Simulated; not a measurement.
# WSe2 (2H (MoS2) bulk type): Wannier runs under varied settings, part 2 of 2

Which of these Wannier inputs for WSe2 (2H (MoS2) bulk type) end well? Each is run as it stands.

Plane waves, PAW; the settings change from run to run, as each input shows; no spin polarisation; no spin-orbit coupling unless a run is so named. Earlier steps stand in the parts before.

**3. Try 2**

input.yaml reads:

```yaml
crystal:
  lattice:
    - [3.2996674443, 0.0, 0.0]
    - [-1.6498337221, 2.8575958308, 0.0]
    - [0.0, 0.0, 13.1487009308]
  atoms:
    - { symbol: W, position: [0.3333333333, 0.6666666667, 0.25] }
    - { symbol: W, position: [0.6666666667, 0.3333333333, 0.75] }
    - { symbol: Se, position: [0.6666666667, 0.3333333333, 0.3766602599] }
    - { symbol: Se, position: [0.6666666667, 0.3333333333, 0.1233397401] }
    - { symbol: Se, position: [0.3333333333, 0.6666666667, 0.8766602599] }
    - { symbol: Se, position: [0.3333333333, 0.6666666667, 0.6233397401] }
kpoints:
  mp_grid: { grid: [9, 9, 2] }
  band_path:
    path:
      - [[0.0, 0.0, 0.0], [0.5, 3.784646708336e-17, -1.023595284445e-33], [0.3333333333333, 0.3333333333333, -6.823968562964e-34], [0.0, 0.0, 0.0], [-1.46805420031e-51, 7.34027100155e-52, 0.5], [0.5, 3.784646708336e-17, 0.5], [0.3333333333333, 0.3333333333333, 0.5], [-1.46805420031e-51, 7.34027100155e-52, 0.5]]
      - [[0.5, 3.784646708336e-17, 0.5], [0.5, 3.784646708336e-17, -1.023595284445e-33]]
      - [[0.3333333333333, 0.3333333333333, 0.5], [0.3333333333333, 0.3333333333333, -6.823968562964e-34]]
    npoints: 10
hamiltonian:
  xc: pbe
scf:
  occupations: { method: fixed }
  n_extra_bands: 22
output:
  forces: false
  stress: false
  eigenvalues: true
  wannier:
    kmesh: [6, 6, 2]
    projections: [{ species: W, l: d, shell: 5 }, { species: Se, l: p, shell: 4 }]
    minimise: true
    write_hr: true
    conv_tol: 1.0e-08
    max_iter: 1000
    disentanglement: { window: [4.1, 21.71], frozen_window: [5.74, 14.85] }
```

On the command line:

```bash
> dft run input.yaml --threads 4 --pin off --max-ram 5529MiB --backend cpu --events-out ev --progress --plain --runs-dir out
```

Output:

```text
Warning: RAYON_NUM_THREADS=4 ignored (pool sized by the plan → 4); use --threads N
scf.n_extra_bands = 22 over 46 filled bands (N_el = 92.0): the run solves 68 bands
Engine: dft, aarch64-unknown-linux-gnu
Pseudopotentials: kind: paw
Pseudopotential: W, paw, valence charge 14, recommended cutoff 420 eV (normal), W.paw
Pseudopotential: Se, paw, valence charge 16, recommended cutoff 420 eV (normal), Se.paw
Functional definition: PBE
  parameter kappa = 0.804
  parameter beta = 0.06672455060314922
  exchange = pbe_x(kappa = kappa, mu = beta*pi^2/3)
  correlation = pbe_c(beta = beta)
Crystal: 6 atoms, lattice volume = 123.981 Å³
Basis set: ecut = 420 eV, 2479 PW (Γ)
Bands: 68, of which v1, the nominal top of the filled ones, is band 46 counted from 1 (45 counted from 0)
Symmetry: 24 space group operations
Space group: P63/mmc (ITA 194), of the structure as read, at distance tolerance 5.0e-5 Å
k-points: 24 of 162
Non-local potential: W, projectors of the file, l = 0: 3, l = 1: 2, l = 2: 2, l = 3: 1
Non-local potential: Se, projectors of the file, l = 0: 2, l = 1: 2, l = 2: 3, l = 3: 1
PAW form: soft (Blöchl's): semilocal exchange-correlation on the pseudo side does not see the compensation charge
PAW one-centre angular grid: W, 590 points (default); XC on 64 Gauss nodes
PAW one-centre angular grid: Se, 590 points (default); XC on 64 Gauss nodes
Initial density: superposition of atomic densities (neutral atoms: chi_scale 0, normalization atom), corrected by the library's trained network
Initial wavefunctions: pseudopotential atomic-orbital guess
Functional: x = pbe(κ = 0.804, μ = 0.2195149727645171), c = pbe(β = 0.06672455060314922)
SCF iter   1: F=—  HF=-42649.228528 eV  |F-HF|=—  |Δ(HF+E_count)|=         —  Δρ=4.28e-3  dr2=5.32e-3  ethr=1.77e-3  ⟨swp⟩=4.9  Hψ=5392  notcnv=0  defer=454
preconditioner: auto → Resta (q_TF=auto, 2.596 Å⁻¹)  ε∞=3.5  [insulator: Δε(μ)=1.129 eV  Ē_g=12.566 eV  n_scr=40 (ndim 8)  ℏωp=20.0 eV  f_vac=0.060  ε∞_Penn≈3.5]
SCF iter   2: F=—  HF=-42649.237137 eV  |F-HF|=—  |Δ(HF+E_count)|=   8.61e-3  Δρ=2.44e-3  dr2=1.75e-3  ethr=5.78e-6  ⟨swp⟩=2.0  Hψ=2611  notcnv=0  defer=478
SCF iter   3: F=—  HF=-42649.241342 eV  |F-HF|=—  |Δ(HF+E_count)|=   4.20e-3  Δρ=1.63e-4  dr2=3.04e-5  ethr=1.90e-6  ⟨swp⟩=2.0  Hψ=1771  notcnv=0  defer=478
SCF iter   4: F=—  HF=-42649.241327 eV  |F-HF|=—  |Δ(HF+E_count)|=   1.53e-5  Δρ=6.45e-5  dr2=4.78e-6  ethr=3.30e-8  ⟨swp⟩=2.0  Hψ=2345  notcnv=0  defer=351
SCF iter   5: F=—  HF=-42649.241332 eV  |F-HF|=—  |Δ(HF+E_count)|=   5.47e-6  Δρ=2.85e-5  dr2=2.46e-6  ethr=5.19e-9  ⟨swp⟩=2.0  Hψ=1721  notcnv=0  defer=351
SCF iter   6: F=—  HF=-42649.241333 eV  |F-HF|=—  |Δ(HF+E_count)|=   4.70e-7  Δρ=1.41e-5  dr2=4.16e-7  ethr=2.68e-9  ⟨swp⟩=3.0  Hψ=2317  notcnv=0  defer=350
SCF iter   7: F=-42649.241333 eV  HF=-42649.241333 eV  |F-HF|=1.02e-8  |Δ(HF+E_count)|=   9.58e-8  Δρ=3.87e-6  dr2=3.70e-8  ethr=1.09e-10  ⟨swp⟩=10.8  Hψ=8232  notcnv=0
SCF 1 converged in 7 iterations: F = -42649.241333 eV  dr2 = 3.70e-8
NSCF: frozen V_eff on 93 k-points
NSCF: frozen V_eff on 18 k-points
the Wannier pass solved 18 of the 72 points of its mesh, and has the states at the others by symmetry: states obtained by the crystal's operations at points that were solved too leave a residual of 5.78e-13 eV (read by the count's bands and the next), within 8.33e-6 eV
NSCF: frozen V_eff on 18 k-points
the Wannier pass solved 18 of the 72 points of its mesh, and has the states at the others by symmetry: states obtained by the crystal's operations at points that were solved too leave a residual of 4.93e-13 eV (read by the count's bands and the next), within 8.33e-6 eV
SCF converged after 7 iterations
Free energy (F): -42649.241333 eV
Harris-Foulkes:  -42649.241333 eV  (|F-HF|=1.02e-8)
Internal energy: -42649.241333 eV  (E = F + TS)
E sigma→0 (E₀):  -42649.241333 eV
Fermi energy:    12.593497 eV
--- Per-component energies (eV) ---
  E_band       = -1714.669060
  E_kinetic    = 1379.269982
  E_local      = -11758.507652  (includes V_loc(G=0)·N_el)
  E_nonlocal   = -2379.714104
  E_hartree    = 5646.897106
  E_xc         = -953.096406
  E_vxc        = -873.613279  (∫ρ·V_xc dr)
  E_paw        = -24771.123072  (= ΣΔE_a)
  E_vpaw       = 624.112593  (= ΣTr[D̂ρ^β])
  E_aug_tail   = -0.002488  (compensation charges beyond the density's cutoff)
  E_ewald      = -9812.964697
  E_smearing   = -0.000000  (= −TS)
  E_closure    = -0.000000  (closes the sum)
  Σ components = -42649.241333   (vs F -42649.241333, Δ=0.00e0)
--- Band table (eV; the first three rows and the last of 24) ---
  k-point 0: bands = ["-61.6468", "-61.6468", "-35.2345", "-35.2345", "-35.2344", "-35.2344", "-35.2339", "-35.2339", "-35.2338", "-35.2338", "-35.2038", "-35.2038", "-35.2036", "-35.2036", "-35.2026", "-35.2026", "-35.2024", "-35.2024", "-35.1912", "-35.1910", "-35.1889", "-35.1887", "-25.9304", "-25.9304", "-25.8101", "-25.8101", "-25.8100", "-25.8100", "-2.6278", "-2.4264", "-1.4173", "-1.0742", "5.5768", "6.5412", "9.1262", "9.8979", "9.8979", "9.9117", "9.9117", "11.0225", "11.0225", "11.0662", "11.0662", "11.4390", "11.5702", "12.5935", "15.2387", "15.2387", "15.2789", "15.2789", "15.3611", "15.3611", "15.5315", "15.5315", "17.0313", "17.6951", "20.2946", "20.6615", "20.6822", "22.1426", "22.7183", "22.7183", "23.1663", "23.1663", "23.6526", "24.6707", "24.8434", "24.8434"]
  k-point 1: bands = ["-61.6468", "-61.6468", "-35.2345", "-35.2345", "-35.2345", "-35.2345", "-35.2339", "-35.2339", "-35.2339", "-35.2339", "-35.2037", "-35.2037", "-35.2037", "-35.2037", "-35.2025", "-35.2025", "-35.2025", "-35.2025", "-35.1911", "-35.1911", "-35.1888", "-35.1888", "-25.9304", "-25.9304", "-25.8100", "-25.8100", "-25.8100", "-25.8100", "-2.5389", "-2.5389", "-1.2358", "-1.2358", "5.9868", "5.9868", "9.9047", "9.9047", "9.9047", "9.9047", "10.0601", "10.0601", "11.0444", "11.0444", "11.0444", "11.0444", "12.3704", "12.3704", "15.2465", "15.2465", "15.2465", "15.2465", "15.4582", "15.4582", "15.4582", "15.4582", "17.3882", "17.3882", "20.4486", "20.4486", "21.2235", "21.2235", "22.9237", "22.9237", "22.9237", "22.9237", "24.1500", "24.1500", "25.1563", "25.1563"]
  k-point 2: bands = ["-61.6456", "-61.6456", "-35.2344", "-35.2343", "-35.2340", "-35.2339", "-35.2339", "-35.2339", "-35.2334", "-35.2333", "-35.2039", "-35.2039", "-35.2037", "-35.2037", "-35.2029", "-35.2027", "-35.2026", "-35.2025", "-35.1910", "-35.1908", "-35.1887", "-35.1884", "-25.9248", "-25.9248", "-25.8371", "-25.8371", "-25.8163", "-25.8163", "-2.4442", "-2.2441", "-1.3187", "-0.9912", "5.8114", "6.7727", "8.9355", "9.3575", "9.3879", "10.0694", "10.0934", "10.2712", "10.7196", "10.7721", "10.9572", "11.5947", "11.6736", "12.3047", "14.7443", "14.9178", "15.0454", "15.0850", "15.1146", "15.3203", "15.5149", "15.6183", "17.9821", "18.5466", "20.8155", "21.1922", "21.6797", "21.9316", "22.1840", "22.2390", "23.2625", "23.3322", "23.7853", "23.8617", "23.9517", "24.8399"]
  k-point 23: bands = ["-61.6357", "-61.6357", "-35.2327", "-35.2327", "-35.2315", "-35.2315", "-35.2314", "-35.2314", "-35.2312", "-35.2312", "-35.2056", "-35.2056", "-35.2046", "-35.2046", "-35.2037", "-35.2037", "-35.2036", "-35.2036", "-35.1890", "-35.1890", "-35.1864", "-35.1864", "-25.9815", "-25.9815", "-25.9548", "-25.9548", "-25.8765", "-25.8765", "-0.2550", "-0.2550", "-0.1325", "-0.1325", "6.8716", "6.8716", "6.9888", "6.9888", "7.9076", "7.9076", "8.3296", "8.3296", "9.1534", "9.1534", "9.9163", "9.9163", "12.2745", "12.2745", "13.8864", "13.8864", "15.0925", "15.0925", "15.8097", "15.8097", "17.0053", "17.0053", "18.7097", "18.7097", "18.8534", "18.8534", "21.0447", "21.0447", "23.3413", "23.3413", "24.1190", "24.1190", "24.4396", "24.4396", "24.5859", "24.5859"]
Wannier search: line search 1 of at most 1000: gauge-dependent spread (as the search counts it) 2.9845837 Å², largest recent change 7.1e-1 Å² and fall left 6.9e-4 Å² against conv_tol 1.0e-8 Å², 0 stops escaped
WARN: <dir> 174 periodic images of 158 elements of H(R) lie 4.88e-4 to 1.95e-3 Å beyond their element's nearest image, near the 9.77e-4 Å window within which an element is shared among its images; whether they share it moves the interpolated H(k) by 6.3e-3 eV (Frobenius norm, root mean square over the Brillouin zone); at the model's own mesh points H(k) does not change
```

Wall time 22 s (4 threads of Arm Neoverse V1, shared host); peak memory 0.67 GiB.

The windows are typed on the program's own energy scale, on which the last band filled by count tops at 12.59 eV.

The head of wannier.spreads.toml:

```toml
omega_i_ang2 = 39.90151712401783
omega_d_ang2 = 0.06444632750013403
omega_od_ang2 = 2.889438049927643
omega_total_ang2 = 42.855401501445606
least_projectability = 0.5800830492163823
b_vectors_match_mmn = true
n_iter = 72
converged = true
rejected_fitted_steps = 2
dis_converged = true
dis_n_iter = 56
dis_n_moved = 0
dis_level_miss = 0.0026424144237437684
```

The functions (centres in Å, on-site energies from the top of the filled bands):

| n | x | y | z | spread (Å²) | on-site (eV) | nearest atoms | distance (Å) |
| --- | --- | --- | --- | --- | --- | --- | --- |
| 1 | -0.116 | 1.972 | 3.287 | 1.846 | -0.262 | W1 | 0.13 |
| 2 | -0.001 | 1.884 | 3.287 | 1.918 | 0.877 | W1 | 0.02 |
| 3 | 0.001 | 1.927 | 3.287 | 1.918 | 0.876 | W1 | 0.02 |
| 4 | 0.000 | 1.771 | 3.287 | 1.847 | -0.262 | W1 | 0.13 |
| 5 | 0.116 | 1.972 | 3.287 | 1.846 | -0.262 | W1 | 0.13 |
| 6 | 1.766 | 0.886 | 9.862 | 1.846 | -0.262 | W2 | 0.13 |
| 7 | 1.650 | 0.974 | 9.862 | 1.918 | 0.877 | W2 | 0.02 |
| 8 | 1.649 | 0.931 | 9.862 | 1.918 | 0.876 | W2 | 0.02 |
| 9 | 1.650 | 1.087 | 9.862 | 1.847 | -0.262 | W2 | 0.13 |
| 10 | 1.534 | 0.886 | 9.861 | 1.846 | -0.262 | W2 | 0.13 |
| 11 | 1.645 | 0.956 | 5.026 | 2.109 | -2.516 | Se3 | 0.07 |
| 12 | 1.668 | 0.976 | 4.895 | 1.959 | -2.120 | Se3 | 0.06 |
| 13 | 1.638 | 0.926 | 4.895 | 1.959 | -2.120 | Se3 | 0.06 |
| 14 | 1.655 | 0.956 | 1.549 | 2.109 | -2.516 | Se4 | 0.07 |
| 15 | 1.632 | 0.976 | 1.679 | 1.959 | -2.120 | Se4 | 0.06 |
| 16 | 1.661 | 0.926 | 1.679 | 1.959 | -2.120 | Se4 | 0.06 |
| 17 | 0.005 | 1.902 | 11.600 | 2.109 | -2.516 | Se5 | 0.07 |
| 18 | -0.018 | 1.882 | 11.469 | 1.959 | -2.120 | Se5 | 0.06 |
| 19 | 0.012 | 1.932 | 11.469 | 1.959 | -2.120 | Se5 | 0.06 |
| 20 | -0.005 | 1.902 | 8.123 | 2.109 | -2.516 | Se6 | 0.07 |
| 21 | 0.017 | 1.882 | 8.254 | 1.959 | -2.120 | Se6 | 0.06 |
| 22 | -0.011 | 1.932 | 8.254 | 1.959 | -2.120 | Se6 | 0.06 |

Along the path each interpolated band stays within 0.01, 0.01, 0.03, 0.03, 0.03, 0.03, 0.02, 0.02, 0.03, 0.03, 0.03, 0.03 and so on, 0.31 at most for the rest, eV of the nearest computed level, from the lowest band up; bands outside the frozen window needn't match, and between the mesh's points a coarse mesh lets the others stray too.

**4. How the runs ended**

What follows sums up all 2 parts.

```tsv
try	settings	ended	result	time
1	PBE, 26 functions, 6×6×2	converged	spread 45.60 Å²	16 s
2	PBE, 22 functions, 6×6×2, window 4.1 to 21.71 eV, frozen 5.74 to 14.85 eV	converged	spread 42.86 Å²	22 s
```

2 converged. Over the sound inputs the mean spread of a function spans 1.75 to 1.95 Å². These numbers test the settings; they aren't properties of the solid.
